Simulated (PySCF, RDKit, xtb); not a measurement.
# C3H2AlF: from the formula to a structure, part 2 of 4

Only the formula C3H2AlF is given. Aim: find the structure of lowest free energy at 298.15 K, then its properties.

xtb, the unnamed code and PySCF; isolated molecules. The steps go on from the part before.

## Step 6: Refinement at PBE0-D3(BJ)/def2-SVP

4 candidates are relaxed at PBE0-D3(BJ)/def2-SVP (chosen among the lowest in one piece, with other spins of them). The first, c958b:

The input, calc.py:

```python
from pyscf import gto, dft
from pyscf.geomopt.geometric_solver import kernel as optimise

molecule = gto.Mole()
molecule.atom = '''
C   -2.052919  -1.102352  -1.348955
C   -3.150993  -1.271180  -0.790711
C   -0.866509  -0.916516  -1.948512
Al  -4.864757  -1.508581   0.126114
F   -6.307607  -2.157510  -0.397905
H   -0.083576  -0.358046  -1.465305
H   -0.671681  -1.322250  -2.926144
'''
molecule.max_memory = 3720
molecule.verbose = 3
molecule.basis = 'def2-svp'
molecule.spin = 2
molecule.charge = 0
molecule.build()

ks = dft.UKS(molecule)
ks.xc = 'pbe0'
ks = ks.density_fit(auxbasis='def2-universal-jkfit')
ks.disp = 'd3bj'
ks.max_cycle = 100
ks.grids.level = 3
ks.conv_tol = 1e-09
converged, mol_eq = optimise(ks, maxsteps=120, convergence_set='GAU')
print('converged:', converged)
print(mol_eq.tostring())

ks.reset(mol_eq)
molecule = mol_eq
ks.kernel()
if not ks.converged:
    ks = ks.newton().run(ks.mo_coeff, ks.mo_occ)
e_tot = ks.e_tot
print(f'total energy: {e_tot:.8f} hartree')
```

Command:

```bash
$ OMP_NUM_THREADS=2 python calc.py
```

Standard output:

```text
#|     Arguments passed to driver run_optimizer():      |#
convergence_set           GAU
maxiter                   120
----------------------------------------------------------
Custom engine selected.
Bonds will be generated from interatomic distances less than 1.20 times sum of covalent radii
21 internal coordinates being used (instead of 21 Cartesians)
Internal coordinate system (atoms numbered from 1):
Distance 1-2
Distance 1-3
Distance 2-4
Distance 3-6
Distance 3-7
Distance 4-5
Angle 1-3-7
Angle 6-3-7
Angle 2-4-5
LinearAngleX 2-1-3
LinearAngleY 2-1-3
LinearAngleX 1-2-4
LinearAngleY 1-2-4
Out-of-Plane 3-1-6-7
Dihedral 6-3-4-5
Dihedral 7-3-4-5
Translation-X 1-7
Translation-Y 1-7
Translation-Z 1-7
Rotation-A 1-7
Rotation-B 1-7
Rotation-C 1-7
> ===== Optimization Info: ====
> Job type: Energy minimization
> Maximum number of optimization cycles: 120
> Initial / maximum trust radius (Angstrom): 0.100 / 0.300
> Convergence Criteria:
> Will converge when all 5 criteria are reached:
>  |Delta-E| < 1.00e-06
>  RMS-Grad  < 3.00e-04
>  Max-Grad  < 4.50e-04
>  RMS-Disp  < 1.20e-03
>  Max-Disp  < 1.80e-03
> === End Optimization Info ===

Geometry optimization cycle 1
Cartesian coordinates (Angstrom)
 Atom        New coordinates             dX        dY        dZ
   C  -2.052919  -1.102352  -1.348955    0.000000  0.000000  0.000000
   C  -3.150993  -1.271180  -0.790711    0.000000  0.000000  0.000000
   C  -0.866509  -0.916516  -1.948512    0.000000  0.000000  0.000000
  Al  -4.864757  -1.508581   0.126114    0.000000  0.000000  0.000000
   F  -6.307607  -2.157510  -0.397905    0.000000  0.000000  0.000000
   H  -0.083576  -0.358046  -1.465305    0.000000  0.000000  0.000000
   H  -0.671681  -1.322250  -2.926144    0.000000  0.000000  0.000000

WARN: Mole.unit (angstrom) is changed to Bohr

WARN: HOMO -0.1665479844091 >= LUMO -0.219907821633917

converged SCF energy = -457.139946498478  <S^2> = 2.0322497  2S+1 = 3.0214233
--------------- DFUKS_Scanner gradients ---------------
         x                y                z
0 C     0.0035495081    -0.0000519073    -0.0024305031
1 C     0.0291319302     0.0077397418    -0.0068676530
2 C    -0.0044060541    -0.0007836067     0.0017883255
3 Al    -0.0140161828    -0.0068770434    -0.0052099820
4 F    -0.0021080009     0.0018081285     0.0068098695
5 H    -0.0096588274    -0.0065679016    -0.0056926423
6 H    -0.0024481508     0.0046859824     0.0117816048
----------------------------------------------
cycle 1: E = -457.139946498  dE = -457.14  norm(grad) = 0.0407191
Step    0 : Gradient = 1.539e-02/3.092e-02 (rms/max) Energy = -457.1399464985
Hessian Eigenvalues: 2.30000e-02 3.13204e-02 5.00000e-02 ... 4.02316e-01 5.67089e-01 8.57451e-01

Geometry optimization cycle 2
Cartesian coordinates (Angstrom)
 Atom        New coordinates             dX        dY        dZ
   C  -2.083164  -1.106953  -1.335740   -0.030245 -0.004601  0.013215
   C  -3.186320  -1.273428  -0.767252   -0.035327 -0.002248  0.023459
   C  -0.882886  -0.921263  -1.946470   -0.016377 -0.004747  0.002042
  Al  -4.843869  -1.482829   0.156977    0.020888  0.025752  0.030863
   F  -6.234773  -2.157648  -0.468970    0.072834 -0.000138 -0.071065
   H  -0.079786  -0.356858  -1.460915    0.003790  0.001188  0.004390
   H  -0.690520  -1.334004  -2.942310   -0.018839 -0.011754 -0.016166
converged SCF energy = -457.143260666709  <S^2> = 2.0335111  2S+1 = 3.0222582
--------------- DFUKS_Scanner gradients ---------------
         x                y                z
0 C     0.0017724489    -0.0006019908    -0.0023184260
1 C     0.0005663081     0.0024983658     0.0053276871
2 C    -0.0007888336     0.0001295760     0.0007226912
3 Al    -0.0011468264    -0.0032522462    -0.0068917351
4 F    -0.0017418871     0.0008763684     0.0038779699
5 H     0.0008217985     0.0004616756    -0.0000807304
6 H     0.0002907114    -0.0003237865    -0.0005741914
----------------------------------------------
cycle 2: E = -457.143260667  dE = -0.00331417  norm(grad) = 0.0111638
Step    1 : Displace = 4.826e-02/9.847e-02 (rms/max) Trust = 1.000e-01 (=) Grad = 4.220e-03/7.706e-03 (rms/max) E (change) = -457.1432606667 (-3.314e-03) Quality = 1.248
Hessian Eigenvalues: 2.29577e-02 3.13204e-02 4.99442e-02 ... 4.02259e-01 5.94934e-01 9.00499e-01

Geometry optimization cycle 3
Cartesian coordinates (Angstrom)
 Atom        New coordinates             dX        dY        dZ
   C  -2.096226  -1.108404  -1.331622   -0.013062 -0.001451  0.004119
   C  -3.196474  -1.270354  -0.758325   -0.010154  0.003074  0.008926
   C  -0.895866  -0.927619  -1.948874   -0.012979 -0.006356 -0.002403
  Al  -4.827573  -1.452086   0.191249    0.016296  0.030743  0.034272
   F  -6.163897  -2.150342  -0.523958    0.070876  0.007306 -0.054989
   H  -0.095465  -0.364603  -1.453886   -0.015679 -0.007745  0.007029
   H  -0.704293  -1.338327  -2.947628   -0.013773 -0.004323 -0.005318
converged SCF energy = -457.143995404575  <S^2> = 2.0332593  2S+1 = 3.0220915
--------------- DFUKS_Scanner gradients ---------------
         x                y                z
0 C    -0.0003811652    -0.0004416472    -0.0004260017
1 C    -0.0039231442     0.0006066084     0.0045246854
2 C     0.0002195738    -0.0000557891    -0.0004082937
3 Al     0.0029161315    -0.0008512772    -0.0041014628
4 F    -0.0002133256     0.0003914595     0.0009388276
5 H     0.0009669213     0.0011090412     0.0011811884
6 H     0.0004521317    -0.0008672849    -0.0018695623
----------------------------------------------
cycle 3: E = -457.143995405  dE = -0.000734738  norm(grad) = 0.00849201
[... 13 lines left out ...]
converged SCF energy = -457.144118460888  <S^2> = 2.0331347  2S+1 = 3.0220091
[... 24 lines left out ...]
converged SCF energy = -457.144133878593  <S^2> = 2.0330152  2S+1 = 3.0219299
[... 24 lines left out ...]
converged SCF energy = -457.144144270285  <S^2> = 2.0329629  2S+1 = 3.0218954
[... 24 lines left out ...]
converged SCF energy = -457.144156031928  <S^2> = 2.0328646  2S+1 = 3.0218303
[... 24 lines left out ...]
converged SCF energy = -457.144158483814  <S^2> = 2.0328142  2S+1 = 3.0217969
[... 8 lines left out ...]
6 H     0.0000066029     0.0000401995     0.0001481637
----------------------------------------------
cycle 8: E = -457.144158484  dE = -2.45189e-06  norm(grad) = 0.00046741
Step    7 : Displace = 6.160e-03/9.538e-03 (rms/max) Trust = 3.000e-01 (=) Grad = 1.767e-04/2.803e-04 (rms/max) E (change) = -457.1441584838 (-2.452e-06) Quality = 0.684
Hessian Eigenvalues: 5.05010e-03 3.13149e-02 4.06590e-02 ... 4.26004e-01 5.66020e-01 8.84469e-01

Geometry optimization cycle 9
Cartesian coordinates (Angstrom)
 Atom        New coordinates             dX        dY        dZ
   C  -2.105014  -1.097785  -1.330327   -0.002887  0.001378 -0.002415
   C  -3.217041  -1.257761  -0.781494   -0.005294  0.003936 -0.006383
   C  -0.901865  -0.933134  -1.942511   -0.000644 -0.001623  0.000420
  Al  -4.841020  -1.390110   0.209364   -0.003125  0.013796 -0.001602
   F  -6.161245  -2.145813  -0.478803   -0.005758  0.008174  0.009426
   H  -0.085325  -0.400674  -1.445857   -0.000480 -0.006057  0.005367
   H  -0.724710  -1.329412  -2.946715    0.000349  0.000981 -0.000717
converged SCF energy = -457.144158348289  <S^2> = 2.0327763  2S+1 = 3.0217719
--------------- DFUKS_Scanner gradients ---------------
         x                y                z
0 C     0.0001009488     0.0001666990     0.0001551799
1 C    -0.0001567897    -0.0001721857    -0.0000097091
2 C    -0.0000502784    -0.0000570841    -0.0000437720
3 Al     0.0000680333    -0.0000008773    -0.0000588887
4 F     0.0000518038    -0.0000982560     0.0000528425
5 H     0.0000628070     0.0000626658    -0.0000068350
6 H     0.0000156690    -0.0000278351    -0.0000489297
----------------------------------------------
cycle 9: E = -457.144158348  dE = 1.35525e-07  norm(grad) = 0.000398306
Step    8 : Displace = 5.819e-03/8.745e-03 (rms/max) Trust = 3.000e-01 (=) Grad = 1.505e-04/2.491e-04 (rms/max) E (change) = -457.1441583483 (+1.355e-07) Quality = -0.052
Hessian Eigenvalues: 3.75341e-03 2.88225e-02 3.13255e-02 ... 4.57266e-01 5.90687e-01 8.91839e-01

Geometry optimization cycle 10
Cartesian coordinates (Angstrom)
 Atom        New coordinates             dX        dY        dZ
   C  -2.107437  -1.097217  -1.332985   -0.002424  0.000568 -0.002658
   C  -3.220497  -1.254300  -0.785403   -0.003456  0.003461 -0.003909
   C  -0.902445  -0.934301  -1.942496   -0.000580 -0.001168  0.000015
  Al  -4.843691  -1.380973   0.207650   -0.002671  0.009137 -0.001714
   F  -6.166603  -2.135604  -0.476622   -0.005358  0.010209  0.002181
   H  -0.086971  -0.403518  -1.442140   -0.001646 -0.002844  0.003717
   H  -0.723120  -1.329861  -2.946728    0.001589 -0.000450 -0.000013
converged SCF energy = -457.14415831103  <S^2> = 2.0327664  2S+1 = 3.0217653
--------------- DFUKS_Scanner gradients ---------------
         x                y                z
0 C    -0.0000165876     0.0001266639     0.0002370280
1 C    -0.0001581037    -0.0001553793    -0.0000266674
2 C     0.0001187397    -0.0000372629    -0.0001600518
3 Al     0.0000688757     0.0000213797    -0.0000130829
4 F     0.0000303367    -0.0001256910     0.0000409436
5 H     0.0000325002     0.0001003582     0.0001056216
6 H     0.0000194355    -0.0000685113    -0.0001488545
----------------------------------------------
cycle 10: E = -457.144158311  dE = 3.72585e-08  norm(grad) = 0.000486555
Step    9 : Displace = 2.985e-03/3.989e-03 (rms/max) Trust = 2.910e-03 (-) Grad = 1.839e-04/2.693e-04 (rms/max) E (change) = -457.1441583110 (+3.726e-08) Quality = -0.015
Hessian Eigenvalues: 2.17954e-03 9.33866e-03 3.13176e-02 ... 5.07152e-01 7.12371e-01 9.00519e-01

Geometry optimization cycle 11
Cartesian coordinates (Angstrom)
 Atom        New coordinates             dX        dY        dZ
   C  -2.109154  -1.096841  -1.334962   -0.001717  0.000376 -0.001977
   C  -3.222491  -1.251368  -0.787322   -0.001994  0.002932 -0.001919
   C  -0.902995  -0.935072  -1.942452   -0.000550 -0.000770  0.000044
  Al  -4.845672  -1.375182   0.206424   -0.001980  0.005791 -0.001226
   F  -6.170371  -2.126958  -0.477567   -0.003768  0.008647 -0.000945
   H  -0.088318  -0.404956  -1.440243   -0.001348 -0.001438  0.001896
   H  -0.721955  -1.330700  -2.946277    0.001165 -0.000839  0.000451
converged SCF energy = -457.144158851731  <S^2> = 2.032756  2S+1 = 3.0217585
--------------- DFUKS_Scanner gradients ---------------
         x                y                z
0 C    -0.0000878730     0.0000441165     0.0001786267
1 C    -0.0000387101    -0.0000950818    -0.0000541201
2 C     0.0001770896    -0.0000038316    -0.0001500635
3 Al     0.0000329176     0.0000201557     0.0000350090
4 F     0.0000219632    -0.0001373798     0.0000250266
5 H    -0.0000243095     0.0000829157     0.0001049749
6 H     0.0000119810    -0.0000578382    -0.0001136229
----------------------------------------------
cycle 11: E = -457.144158852  dE = -5.40701e-07  norm(grad) = 0.000408069
Step   10 : Displace = 1.483e-03/1.992e-03 (rms/max) Trust = 1.455e-03 (-) Grad = 1.542e-04/2.322e-04 (rms/max) E (change) = -457.1441588517 (-5.407e-07) Quality = 0.189
Hessian Eigenvalues: 1.33493e-03 7.17358e-03 3.13163e-02 ... 5.15895e-01 5.97527e-01 8.87181e-01

Geometry optimization cycle 12
Cartesian coordinates (Angstrom)
 Atom        New coordinates             dX        dY        dZ
   C  -2.110646  -1.096010  -1.336226   -0.001492  0.000831 -0.001264
   C  -3.224189  -1.247992  -0.788377   -0.001697  0.003375 -0.001055
   C  -0.903672  -0.935773  -1.942191   -0.000676 -0.000701  0.000260
  Al  -4.847657  -1.369613   0.205332   -0.001985  0.005569 -0.001092
   F  -6.173647  -2.118665  -0.479106   -0.003275  0.008293 -0.001539
   H  -0.088896  -0.406614  -1.439360   -0.000577 -0.001658  0.000883
   H  -0.721800  -1.331726  -2.945595    0.000156 -0.001026  0.000683
converged SCF energy = -457.144159448018  <S^2> = 2.0327477  2S+1 = 3.021753
--------------- DFUKS_Scanner gradients ---------------
         x                y                z
0 C    -0.0000825800    -0.0000350118     0.0000485342
1 C     0.0000621702    -0.0000366869    -0.0000628301
2 C     0.0001374265     0.0000261234    -0.0000601024
3 Al    -0.0000000357     0.0000062839     0.0000525795
4 F     0.0000278546    -0.0001370276     0.0000198757
5 H    -0.0000575733     0.0000443023     0.0000414471
6 H     0.0000028714    -0.0000210354    -0.0000224851
----------------------------------------------
cycle 12: E = -457.144159448  dE = -5.96287e-07  norm(grad) = 0.000271005
Step   11 : Displace = 7.217e-04/1.187e-03 (rms/max) Trust = 7.274e-04 (-) Grad = 1.024e-04/1.523e-04 (rms/max) E (change) = -457.1441594480 (-5.963e-07) Quality = 0.204
Hessian Eigenvalues: 1.33493e-03 7.17358e-03 3.13163e-02 ... 5.15895e-01 5.97527e-01 8.87181e-01
Converged! =D

converged: True
C          -2.11064638       -1.09600986       -1.33622567
C          -3.22418862       -1.24799250       -0.78837683
C          -0.90367186       -0.93577258       -1.94219127
Al         -4.84765691       -1.36961314        0.20533248
F          -6.17364677       -2.11866462       -0.47910635
H          -0.08889569       -0.40661389       -1.43935984
H          -0.72179952       -1.33172629       -2.94559454

WARN: HOMO -0.172440789235253 >= LUMO -0.219634970545651

converged SCF energy = -457.144159448428  <S^2> = 2.0327473  2S+1 = 3.0217526
total energy: -457.14415945 hartree
```

Wall time 2.5 min (2 threads of Arm Neoverse V1, shared host); peak memory 0.84 GiB.

Energy change by step (eV): 0.0000, -0.0902, -0.1102, -0.1135, -0.1139, -0.1142, -0.1145, -0.1146, -0.1146, -0.1146, -0.1146, -0.1146.

After the run. Bond lengths: C1–C2 1.250 Å, C1–C3 1.360 Å, C2–Al4 1.907 Å, Al4–F5 1.670 Å, C3–H6 1.094 Å, C3–H7 1.094 Å. Angles: C1–C2–Al4 173.8°, C2–C1–C3 179.5°, C2–Al4–F5 119.4°, C1–C3–H6 120.9°, C1–C3–H7 120.9°, H6–C3–H7 118.2°.

## Step 7: Ranking at PBE0-D3(BJ)/def2-SVP

```
label     spin  r2SCAN-D4/def2-SVP (kcal/mol)  PBE0-D3(BJ)/def2-SVP, relaxed (kcal/mol)     time
c958b  triplet                            0.0                                       0.0  2.5 min
c653a  singlet                           10.9                                       3.5     70 s
c861b  triplet                            8.4                                       8.3     68 s
c939b  triplet                           11.1                                      13.0  2.2 min
```

c958b: Bond lengths: C1–C2 1.250 Å, C1–C3 1.360 Å, C2–Al4 1.907 Å, Al4–F5 1.670 Å, C3–H6 1.094 Å, C3–H7 1.094 Å. Angles: C1–C2–Al4 173.8°, C2–C1–C3 179.5°, C2–Al4–F5 119.4°, C1–C3–H6 120.9°, C1–C3–H7 120.9°, H6–C3–H7 118.2°.

c653a: Bond lengths: C1–C2 1.329 Å, C2–C3 1.283 Å, C3–Al4 1.845 Å, Al4–F5 1.660 Å, C1–H6 1.094 Å, C1–H7 1.094 Å. Angles: C1–C2–C3 174.0°, C2–C3–Al4 137.4°, C3–Al4–F5 138.1°, C2–C1–H6 120.9°, C2–C1–H7 120.9°, H6–C1–H7 118.1°.

c861b: Bond lengths: C1–C2 1.235 Å, C2–C3 1.369 Å, C3–Al4 1.958 Å, Al4–F5 1.672 Å, C1–H6 1.074 Å, C3–H7 1.100 Å. Angles: C1–C2–C3 177.2°, C2–C3–Al4 123.5°, C3–Al4–F5 115.3°, C2–C1–H6 179.1°, C2–C3–H7 117.4°, Al4–C3–H7 119.1°.

c939b: Bond lengths: C1–C2 1.268 Å, C2–C3 1.299 Å, C3–Al4 1.889 Å, Al4–F5 1.664 Å, C1–H6 1.075 Å, Al4–H7 1.571 Å. Angles: C1–C2–C3 179.8°, C2–C3–Al4 179.5°, C3–Al4–F5 118.0°, C2–C1–H6 179.0°, C3–Al4–H7 124.3°, F5–Al4–H7 117.7°.

## Step 8: Harmonic analysis of the finalists

The lowest few go on as finalists (c939b drops out). In this search the thermal terms come from GFN2-xTB at its own nearest minimum. The first, c958b:

The input, start.xyz:

```xyz
7
c958b
C     -2.110646    -1.096010    -1.336226
C     -3.224189    -1.247992    -0.788377
C     -0.903672    -0.935773    -1.942191
Al    -4.847657    -1.369613     0.205332
F     -6.173647    -2.118665    -0.479106
H     -0.088896    -0.406614    -1.439360
H     -0.721800    -1.331726    -2.945595
```

Command:

```bash
$ xtb start.xyz --gfn 2 --ohess tight --uhf 2
```

Standard output, shortened:

```text
[...]
         ::                     SUMMARY                     ::
         :::::::::::::::::::::::::::::::::::::::::::::::::::::
         :: total energy             -13.141241811786 Eh    ::
         :: gradient norm              0.000501838843 Eh/a0 ::
         :: HOMO-LUMO gap              2.732840390102 eV    ::
         ::.................................................::
         :: SCC energy               -13.333064631684 Eh    ::
         :: -> isotropic ES            0.024824550839 Eh    ::
         :: -> anisotropic ES          0.002003268013 Eh    ::
         :: -> anisotropic XC          0.006991648681 Eh    ::
         :: -> dispersion             -0.003415701081 Eh    ::
         :: repulsion energy           0.191822819897 Eh    ::
         :: add. restraining           0.000000000000 Eh    ::
         :: total charge               0.000000000000 e     ::
         :::::::::::::::::::::::::::::::::::::::::::::::::::::
[...]
          | TOTAL ENERGY              -13.141241811793 Eh   |
          | TOTAL ENTHALPY            -13.099626711919 Eh   |
          | TOTAL FREE ENERGY         -13.139661907636 Eh   |
          | GRADIENT NORM               0.000501887153 Eh/α |
[...]
```

## Step 9: Zero-point energy and free-energy terms

As xtb prints them, at 298.15 K, with its own treatment of low modes:

```
label            SMILES     spin  lowest mode (cm⁻¹)  zero-point (kcal/mol)  G − E (kcal/mol)
c958b  C=C=[C-][Al+][F]  triplet                  20                   20.9               1.0
c653a  C=C=[C-][Al+][F]  singlet                  81                   22.0               3.1
c861b  C#C[CH-][Al+][F]  triplet                  46                   20.6               1.2
```

## Step 10: The final energy

Single points at CCSD(T)/def2-SVP on the refined geometries decide the order.

c958b, CCSD(T)/def2-SVP:

The input, job.py:

```python
from pyscf import gto, scf, cc

system = gto.Mole()
system.atom = [
    ('C', (-2.110646, -1.096010, -1.336226)),
    ('C', (-3.224189, -1.247992, -0.788377)),
    ('C', (-0.903672, -0.935773, -1.942191)),
    ('Al', (-4.847657, -1.369613, 0.205332)),
    ('F', (-6.173647, -2.118665, -0.479106)),
    ('H', (-0.088896, -0.406614, -1.439360)),
    ('H', (-0.721800, -1.331726, -2.945595)),
]
system.charge = 0
system.basis = 'def2-svp'
system.spin = 2
system.max_memory = 3720
system.verbose = 3
system.build()

mf = scf.UHF(system)
mf.conv_tol = 1e-09
mf.max_cycle = 100
mf.kernel()
if not mf.converged:
    mf = mf.newton().run(mf.mo_coeff, mf.mo_occ)
for _ in range(3):
    mo, _, stable, _ = mf.stability(return_status=True)
    if stable:
        break
    mf.kernel(mf.make_rdm1(mo, mf.mo_occ))

mycc = cc.CCSD(mf, frozen=9)
mycc.kernel()
e_t = mycc.ccsd_t()
e_tot = mycc.e_tot + e_t
print('E(%s) = %.9f' % ('CCSD(T)', e_tot))
```

Command:

```bash
$ OMP_NUM_THREADS=2 python job.py
```

Standard output:

```text
WARN: HOMO -0.136806295570691 >= LUMO -0.14040044007809

converged SCF energy = -455.860299048229  <S^2> = 2.2758481  2S+1 = 3.1785834
<class 'pyscf.scf.uhf.UHF'> wavefunction is stable in the internal stability analysis
E(UCCSD) = -456.4636180945988  E_corr = -0.6033190463699341
UCCSD(T) correction = -0.0201347405090559
E(CCSD(T)) = -456.483752835
```

It took 93 s on 2 threads of Arm Neoverse V1, shared host; peak memory 1.4 GiB.

## Step 11: c958b at MP2/def2-TZVPP

The input, job.py:

```python
from pyscf import gto, scf, mp

molecule = gto.M(
    atom=[
    ('C', (-2.110646, -1.096010, -1.336226)),
    ('C', (-3.224189, -1.247992, -0.788377)),
    ('C', (-0.903672, -0.935773, -1.942191)),
    ('Al', (-4.847657, -1.369613, 0.205332)),
    ('F', (-6.173647, -2.118665, -0.479106)),
    ('H', (-0.088896, -0.406614, -1.439360)),
    ('H', (-0.721800, -1.331726, -2.945595)),
],
    spin=2,
    max_memory=3720,
    verbose=3,
    basis='def2-tzvpp',
)

hf = scf.UHF(molecule)
hf.conv_tol = 1e-09
hf.max_cycle = 100
hf.kernel()
if not hf.converged:
    hf = hf.newton().run(hf.mo_coeff, hf.mo_occ)
for _ in range(3):
    mo, _, stable, _ = hf.stability(return_status=True)
    if stable:
        break
    hf.kernel(hf.make_rdm1(mo, hf.mo_occ))

pt = mp.MP2(hf, frozen=9).run()
etot = pt.e_tot
print('E = %.10f Eh' % etot)
```

Command:

```bash
$ OMP_NUM_THREADS=2 python job.py
```

Standard output:

```text
WARN: HOMO -0.138740400540515 >= LUMO -0.139425476110294

converged SCF energy = -456.205512101296  <S^2> = 2.2677847  2S+1 = 3.1735057
<class 'pyscf.scf.uhf.UHF'> wavefunction is stable in the internal stability analysis
E(UMP2) = -456.916846344124  E_corr = -0.711334242827365
E(SCS-UMP2) = -456.90110749271  E_corr = -0.69559539141355
E = -456.9168463441 Eh
```

Wall time 1.9 min (2 threads of Arm Neoverse V1, shared host); peak memory 2.8 GiB.

## Step 12: c653a at CCSD(T)/def2-SVP

The input, run.py:

```python
from pyscf import gto, scf, cc

molecule = gto.M(
    atom=[
    ('C', (-3.233903, -2.554218, -2.283612)),
    ('C', (-2.611738, -1.616622, -1.576520)),
    ('C', (-1.898399, -0.749135, -0.955583)),
    ('Al', (-2.158656, 0.568409, 0.308871)),
    ('F', (-1.253153, 1.702255, 1.115330)),
    ('H', (-3.327953, -3.575719, -1.903650)),
    ('H', (-3.659674, -2.327941, -3.265484)),
],
    verbose=3,
    basis='def2-svp',
    max_memory=3720,
)

calc0 = scf.RHF(molecule)
calc0.max_cycle = 100
calc0.conv_tol = 1e-09
calc0.kernel()
if not calc0.converged:
    calc0 = calc0.newton().run(calc0.mo_coeff, calc0.mo_occ)

mycc = cc.CCSD(calc0, frozen=9)
mycc.kernel()
e_t = mycc.ccsd_t()
e_tot = mycc.e_tot + e_t
print('Final energy', e_tot)
```

Command:

```bash
$ OMP_NUM_THREADS=2 python run.py
```

Standard output:

```text
converged SCF energy = -455.79895313587
E(CCSD) = -456.4571713204239  E_corr = -0.658218184554191
CCSD(T) correction = -0.0306004946576945
Final energy -456.48777181508154
```

Wall time 15 s (2 threads of Arm Neoverse V1, shared host); peak memory 0.37 GiB.

(Continued in part 3 of 4.)
